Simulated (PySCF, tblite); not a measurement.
# C5H10AsN: geometry, infrared bands and NMR shifts

Wanted: the infrared bands and NMR shifts of C5H10AsN (`C=C/C(C[AsH2])=N\C`), by calculation.

The runs use tblite 0.8.0 and PySCF 2.14.0, with density-fitted response routines of our own; the level of theory stands in each step. All values are computed, except where a source is named. Atoms are numbered from 0 throughout.

**1. The molecule as given**

17 atoms, charge 0, multiplicity 1; geometry from: force field or distance geometry start.

Bonds of the start (Å): C0–C1 1.34, C1–C2 1.49, C2–C3 1.51, C3–As4 1.98, C2–N5 1.31, N5–C6 1.45, C0–H7 1.09, C0–H8 1.08, C1–H9 1.09, C3–H10 1.11, C3–H11 1.10, As4–H12 1.56, As4–H13 1.55, C6–H14 1.10, C6–H15 1.12, C6–H16 1.12.

**2. Geometry optimisation with GFN2-xTB**

The job: settings as JSON, then the geometry in Å.

```
{"job": {"kind": "relax", "xc": "GFN2-xTB", "basis": "xTB"}, "charge": 0, "multiplicity": 1}
C      0.258700     1.320000     1.693600
C     -0.512700     0.428200     1.056000
C     -0.277100    -0.024000    -0.339000
C      0.777200     0.603400    -1.217700
As     2.481300    -0.374800    -0.974400
N     -0.988900    -0.992600    -0.864500
C     -2.043000    -1.739000    -0.199900
H      0.029600     1.595100     2.722800
H      1.103400     1.797200     1.229200
H     -1.330400    -0.001900     1.636300
H      0.478100     0.518000    -2.279000
H      0.907400     1.671800    -0.991100
H      3.265700     0.710700    -1.779300
H      2.803300     0.312300     0.382700
H     -2.441400    -2.500000    -0.892200
H     -2.876800    -1.060200     0.099800
H     -1.641300    -2.252200     0.706600
```

Started as:

```bash
> OMP_NUM_THREADS=1 python probes_run.py task.json out
```

One launch serves the whole session: the jobs run in the order shown.

Log:

```text
step      E/eV     max force
  0    -572.02199    2.397
  1    -572.11379    1.345
  2    -572.16620    0.527
  3    -572.19909    0.331
  4    -572.20743    0.334
  5    -572.22716    0.284
  6    -572.23187    0.246
  7    -572.23451    0.101
  8    -572.23589    0.075
  9    -572.23668    0.062
 10    -572.23711    0.055
 11    -572.23758    0.063
 12    -572.23809    0.070
 13    -572.23854    0.049
 14    -572.23882    0.038
 15    -572.23900    0.030
 16    -572.23919    0.045
 17    -572.23938    0.048
 18    -572.23952    0.029
 19    -572.23961    0.027
 20    -572.23968    0.024
 21    -572.23977    0.030
 22    -572.23987    0.030
 23    -572.23999    0.028
 24    -572.24010    0.030
 25    -572.24023    0.029
 26    -572.24039    0.033
 27    -572.24056    0.031
 28    -572.24074    0.032
 29    -572.24090    0.031
 30    -572.24106    0.031
 31    -572.24121    0.034
 32    -572.24133    0.032
 33    -572.24144    0.029
 34    -572.24154    0.024
 35    -572.24164    0.026
 36    -572.24172    0.024
 37    -572.24179    0.025
 38    -572.24188    0.023
 39    -572.24201    0.030
 40    -572.24217    0.032
 41    -572.24234    0.033
 42    -572.24250    0.034
 43    -572.24274    0.042
 44    -572.24310    0.057
 45    -572.24360    0.059
 46    -572.24413    0.052
 47    -572.24461    0.054
 48    -572.24511    0.051
 49    -572.24588    0.081
 50    -572.24704    0.096
 51    -572.24832    0.086
 52    -572.24786    0.205
 53    -572.25009    0.111
 54    -572.25085    0.097
 55    -572.25281    0.279
 56    -572.25509    0.102
 57    -572.25651    0.083
 58    -572.25610    0.351
 59    -572.26031    0.069
 60    -572.26146    0.069
 61    -572.26269    0.173
 62    -572.26377    0.078
 63    -572.26457    0.053
 64    -572.26662    0.080
 65    -572.26764    0.092
 66    -572.26864    0.095
 67    -572.26981    0.083
 68    -572.27085    0.089
 69    -572.27203    0.083
 70    -572.27284    0.116
 71    -572.27441    0.077
 72    -572.27557    0.062
 73    -572.27660    0.075
 74    -572.27708    0.071
 75    -572.27795    0.068
 76    -572.27928    0.081
 77    -572.28010    0.108
 78    -572.28101    0.091
 79    -572.28211    0.090
 80    -572.28323    0.081
 81    -572.28386    0.085
 82    -572.28506    0.100
 83    -572.28624    0.103
 84    -572.28821    0.115
 85    -572.29039    0.154
 86    -572.29045    0.307
 87    -572.29480    0.203
 88    -572.29743    0.179
 89    -572.30919    0.210
 90    -572.31254    0.178
 91    -572.31622    0.274
 92    -572.31946    0.174
 93    -572.32137    0.311
 94    -572.32475    0.170
 95    -572.32661    0.171
 96    -572.32850    0.134
 97    -572.33020    0.143
 98    -572.33160    0.118
 99    -572.33353    0.117
100    -572.33578    0.137
101    -572.33856    0.228
102    -572.34052    0.205
103    -572.34527    0.155
104    -572.34905    0.162
105    -572.35217    0.126
106    -572.35478    0.145
107    -572.35838    0.151
108    -572.36183    0.199
109    -572.36473    0.170
110    -572.36092    0.369
111    -572.36884    0.128
112    -572.37006    0.087
113    -572.37199    0.068
114    -572.37246    0.053
115    -572.37308    0.055
116    -572.37349    0.057
117    -572.37386    0.045
118    -572.37447    0.075
119    -572.37505    0.065
120    -572.37547    0.040
121    -572.37578    0.042
122    -572.37609    0.052
123    -572.37649    0.064
124    -572.37699    0.063
125    -572.37748    0.045
126    -572.37790    0.041
127    -572.37822    0.047
128    -572.37855    0.050
129    -572.37893    0.050
130    -572.37941    0.048
131    -572.37995    0.050
132    -572.38054    0.060
133    -572.38124    0.067
134    -572.38210    0.068
135    -572.38293    0.051
136    -572.38346    0.038
137    -572.38372    0.033
138    -572.38394    0.037
139    -572.38433    0.056
140    -572.38506    0.074
141    -572.38619    0.112
142    -572.38757    0.096
143    -572.38853    0.166
144    -572.39044    0.093
145    -572.39216    0.094
146    -572.39437    0.098
147    -572.39601    0.136
148    -572.39726    0.142
149    -572.39890    0.123
150    -572.40062    0.131
151    -572.40295    0.173
152    -572.40475    0.159
153    -572.40647    0.189
154    -572.40822    0.132
155    -572.40949    0.161
156    -572.41043    0.118
157    -572.41174    0.099
158    -572.41335    0.162
159    -572.41486    0.112
160    -572.41576    0.124
161    -572.41694    0.078
162    -572.41781    0.153
163    -572.41977    0.179
164    -572.42155    0.132
165    -572.42459    0.166
166    -572.42530    0.137
167    -572.42643    0.093
168    -572.42748    0.126
169    -572.42818    0.074
170    -572.42923    0.058
171    -572.43005    0.062
172    -572.43079    0.055
173    -572.43115    0.076
174    -572.43138    0.048
175    -572.43153    0.038
176    -572.43175    0.029
177    -572.43186    0.033
178    -572.43196    0.031
179    -572.43207    0.027
180    -572.43223    0.038
181    -572.43250    0.037
182    -572.43288    0.049
183    -572.43330    0.051
184    -572.43376    0.048
185    -572.43419    0.072
186    -572.43473    0.046
187    -572.43513    0.044
188    -572.43544    0.042
189    -572.43564    0.038
190    -572.43584    0.024
191    -572.43595    0.017
192    -572.43592    0.058
193    -572.43603    0.009
```

Step by step: (not every step is listed)

```
step  energy from step 0 (eV)  largest force (eV/Å)
   0                   0.0000                2.3971
   1                  -0.0918                1.3450
   2                  -0.1442                0.5274
   3                  -0.1771                0.3307
   4                  -0.1854                0.3341
   5                  -0.2052                0.2841
   6                  -0.2099                0.2461
   7                  -0.2125                0.1014
   8                  -0.2139                0.0749
  26                  -0.2184                0.0332
  44                  -0.2211                0.0569
  62                  -0.2418                0.0783
  80                  -0.2612                0.0810
  98                  -0.3096                0.1184
 116                  -0.3515                0.0573
 134                  -0.3601                0.0679
 152                  -0.3828                0.1589
 170                  -0.4072                0.0582
 188                  -0.4135                0.0418
 189                  -0.4137                0.0376
 190                  -0.4139                0.0237
 191                  -0.4140                0.0171
 192                  -0.4139                0.0582
 193                  -0.4140                0.0094
```

Distances of close pairs at the start and the end, largest changes first:

```
   bond  before (Å)  after (Å)  change (Å)
As4–H13       1.555      1.495      -0.060
As4–H12       1.563      1.522      -0.041
  C2–N5       1.312      1.274      -0.038
 C6–H16       1.116      1.094      -0.023
 C6–H15       1.116      1.094      -0.022
  C1–C2       1.485      1.464      -0.022
  N5–C6       1.453      1.436      -0.016
  C2–C3       1.509      1.494      -0.015
```

The next job starts from the end point, and lists it.

**3. Harmonic vibrations with GFN2-xTB**

The job: settings as JSON, then the geometry in Å.

```
{"job": {"kind": "ir", "xc": "GFN2-xTB", "basis": "xTB"}, "charge": 0, "multiplicity": 1}
C     -0.390084     1.798095     1.715682
C     -0.782116     0.683602     1.109294
C     -0.089651     0.066122    -0.022557
C      1.107455     0.729235    -0.621582
As     1.637375    -0.410039    -2.155142
N     -0.415147    -1.030579    -0.583039
C     -1.535450    -1.827421    -0.166701
H     -0.938529     2.209830     2.546586
H      0.489217     2.342117     1.413710
H     -1.671112     0.174821     1.459055
H      0.851670     1.737536    -0.961396
H      1.907997     0.823017     0.116048
H      2.974077     0.293374    -2.340449
H      2.329103    -1.433073    -1.312428
H     -1.574107    -2.699831    -0.816859
H     -2.477528    -1.279029    -0.258082
H     -1.430170    -2.165747     0.867951
```

Log:

```text
mode    cm-1     km/mol
  1      44.5      0.15
  2      79.4      0.11
  3      97.7      0.72
  4     135.5      9.27
  5     200.9      1.59
  6     222.0      2.64
  7     276.2      7.63
  8     284.0     11.75
  9     379.8      0.30
 10     452.7      4.72
 11     578.2      7.37
 12     613.4     15.62
 13     653.8      7.51
 14     700.3      7.53
 15     739.7     49.14
 16     832.0     14.53
 17     837.9     87.40
 18     906.4     11.43
 19    1003.1     16.56
 20    1010.6      7.57
 21    1018.2    172.33
 22    1047.0      1.65
 23    1079.3      1.11
 24    1099.1     40.63
 25    1120.4      3.57
 26    1150.8      7.07
 27    1280.6     39.28
 28    1294.2      0.22
 29    1385.8      3.41
 30    1404.2      4.99
 31    1427.6      4.84
 32    1471.3      1.80
 33    1487.5      5.17
 34    1656.6     44.17
 35    1670.7     20.29
 36    1813.5    859.83
 37    1968.5    654.35
 38    2919.6     38.22
 39    2941.3     20.49
 40    2943.5     34.97
 41    2950.1     35.56
 42    3023.7     23.99
 43    3062.9     25.92
 44    3102.7     15.58
 45    3126.9     39.35
```

Which atoms move in the most intense modes:

```
cm⁻¹  km/mol                                  atoms
 740    49.1             H12 52 %, C3 12 %, C1 11 %
 838    87.4  H13 37 %, C3 21 %, H11 13 %, H10 12 %
1018   172.3                     H13 49 %, H12 48 %
1099    40.6              N5 31 %, C6 27 %, C2 14 %
1657    44.2     C2 29 %, C1 27 %, C0 19 %, N5 19 %
1814   859.8                               H12 99 %
1968   654.4                               H13 98 %
3127    39.4                       H8 55 %, H7 33 %
```

**4. Nuclear shieldings: PBE0/pcSseg-1**

Same as in step 3 but for these lines:

```diff
@@ -1,2 +1,2 @@
-{"job": {"kind": "ir", "xc": "GFN2-xTB", "basis": "xTB"}, "charge": 0, "multiplicity": 1}
+{"job": {"kind": "nmr", "xc": "PBE0", "basis": "pcSseg-1"}, "charge": 0, "multiplicity": 1}
 C     -0.390084     1.798095     1.715682
```

Method: GIAO PBE0/pcSseg-1 NMR shielding, non-relativistic, gas phase.

Log:

```text
coarse grid: 63072 points
cycle   1  E = -2486.2256299266  dE = -6.529e-02  |g| = 7.599e-01  |ddm| = 3.855e+00
cycle   2  E = -2486.2073804879  dE =  1.825e-02  |g| = 6.689e-01  |ddm| = 1.056e+00
cycle   3  E = -2486.2619723695  dE = -5.459e-02  |g| = 2.663e-01  |ddm| = 8.027e-01
cycle   4  E = -2486.2764099730  dE = -1.444e-02  |g| = 7.732e-02  |ddm| = 2.696e-01
cycle   5  E = -2486.2775755606  dE = -1.166e-03  |g| = 1.638e-02  |ddm| = 8.893e-02
cycle   6  E = -2486.2776493037  dE = -7.374e-05  |g| = 3.979e-03  |ddm| = 2.136e-02
cycle   7  E = -2486.2776528247  dE = -3.521e-06  |g| = 1.217e-03  |ddm| = 4.550e-03
final grid: 133832 points
cycle   8  E = -2486.2776285674  dE =  2.786e-07  |g| = 1.823e-03  |ddm| = 4.663e-03
cycle   9  E = -2486.2776271580  dE =  1.409e-06  |g| = 3.037e-03  |ddm| = 4.537e-03
cycle  10  E = -2486.2776293735  dE = -2.215e-06  |g| = 3.004e-04  |ddm| = 2.694e-03
cycle  11  E = -2486.2776293939  dE = -2.047e-08  |g| = 5.255e-05  |ddm| = 2.758e-04
cycle  12  E = -2486.2776293944  dE = -4.620e-10  |g| = 2.263e-05  |ddm| = 7.814e-05
converged SCF energy = -2486.2776293944

GIAO shielding tensors (ppm)
atom      isotropic    diamagn.    paramagn.     s11        s22        s33       span
  0 C       55.345     255.814    -200.468    -56.167     53.004    169.199    225.366
  1 C       54.403     256.926    -202.523    -60.775     57.235    166.751    227.526
  2 C       12.977     256.966    -243.989    -87.407     -0.751    127.089    214.496
  3 C      158.361     251.964     -93.603    132.816    154.765    187.502     54.686
  4 As    1764.901    2871.584   -1106.683   1651.435   1720.092   1923.176    271.742
  5 N     -105.307     331.353    -436.660   -434.123   -118.381    236.582    670.705
  6 C      148.630     247.248     -98.618    129.565    136.207    180.117     50.551
  7 H       25.723      28.630      -2.907     24.002     24.784     28.383      4.381
  8 H       25.623      32.567      -6.944     22.845     24.013     30.009      7.164
  9 H       24.919      32.988      -8.068     22.201     22.761     29.796      7.595
 10 H       29.195      31.613      -2.418     23.717     28.909     34.960     11.243
 11 H       28.304      32.122      -3.818     21.746     28.498     34.668     12.922
 12 H       28.798      28.382       0.417     21.717     23.867     40.810     19.093
 13 H       28.892      29.219      -0.327     21.753     24.665     40.258     18.505
 14 H       27.497      28.857      -1.360     23.215     28.069     31.208      7.994
 15 H       28.421      29.865      -1.444     24.538     27.035     33.690      9.152
 16 H       28.473      30.209      -1.736     24.628     27.053     33.738      9.110
```

It took 71 s on 1 thread of Arm Neoverse N1, shared host; peak memory 0.85 GiB.

The references, computed at this level on geometries of the same kind, shield at (ppm): ¹H TMS 31.72, ¹³C TMS 186.9, ¹⁵N NH3 267.7, ⁷⁵As AsH3 1989. Their shielding less the atom's gives the shift. The references are single molecules in the gas phase, so shifts against H2O, NH3, PH3, H3PO4 or CFCl3 are not on the usual liquid scales and can be off by tens of ppm. Shifts against hydride references such as AlH4− lie on their own scale. Atoms listed in one row are averaged.

```
        atoms                              environment  σ (ppm)  δ (ppm)
           C2                               C=N carbon     13.0    173.9
           C1                                alkene CH     54.4    132.5
           C0                     terminal =CH2 carbon     55.3    131.6
           C6                methyl carbon bonded to N    148.6     38.3
           C3                     sp3 CH2 bonded to As    158.4     28.6
           H9                 hydrogen on an alkene CH    24.92     6.80
           H8       hydrogen on a terminal =CH2 carbon    25.62     6.09
           H7       hydrogen on a terminal =CH2 carbon    25.72     5.99
H14, H15, H16  hydrogen on a methyl carbon bonded to N    28.13     3.59
     H10, H11      hydrogen on an sp3 CH2 bonded to As    28.75     2.97
     H12, H13       hydrogen on an arsenic bonded to C    28.85     2.87
          As4                 arsenic bonded to C, 2 H     1765      224
           N5                           imine nitrogen   -105.3    373.0
```

The run also stored atomic charges by several schemes (e):

```
atoms  Mulliken    IAO  Hirshfeld  ESP fit
   C0     -0.10  -0.28      -0.07    -0.36
   C1     -0.20  -0.18      -0.05    -0.29
   C2      0.14   0.17       0.08     0.56
   C3     -0.35  -0.46      -0.13    -0.44
  As4      0.08   0.26       0.11    -0.18
   N5     -0.53  -0.28      -0.12    -0.29
   C6     -0.11  -0.32      -0.07    -0.31
```

Mayer bond orders: C0–C1 1.93, C1–C2 1.05, C2–C3 0.96, C3–As4 1.00, C2–N5 1.82, N5–C6 1.00.

**5. Outcome**

| quantity | value |
| --- | --- |
| strongest single infrared mode (GFN2-xTB) | 1814 cm⁻¹, 860 km/mol |
| zero-point energy (GFN2-xTB) | 82.2 kcal/mol |
| ¹³C shifts against TMS (PBE0/pcSseg-1) | 173.9, 132.5, 131.6, 38.3, 28.6 ppm |
| ¹H shifts against TMS (PBE0/pcSseg-1, means over atoms taken as alike) | 6.80, 6.09, 5.99, 3.59, 2.97, 2.87 ppm |
| ⁷⁵As shifts against AsH3 (PBE0/pcSseg-1) | 224 ppm |
| ¹⁵N shifts against NH3 (PBE0/pcSseg-1) | 373.0 ppm |

Relaxing lowered the energy by 0.414 eV in 193 steps; the close pair that moved most is As4–H13, from 1.555 to 1.495 Å. All 45 modes are real, so the xTB geometry is a minimum. The strongest single mode, at 1814 cm⁻¹, moves mainly H12. GFN2-xTB is a fitted tight-binding method: band positions and strengths are rough. Its intensities can rank the bands wrongly. H9 (hydrogen on an alkene CH) lies farthest downfield among hydrogen, at 6.80 ppm; attached to an sp2 carbon and in the plane of the double bond. At PBE0/pcSseg-1: The widest tensor belongs to N5: span 671 ppm, with a paramagnetic part of -437 ppm. Spin-orbit coupling is left out, which matters for shieldings and couplings at and beside the heavy atoms.
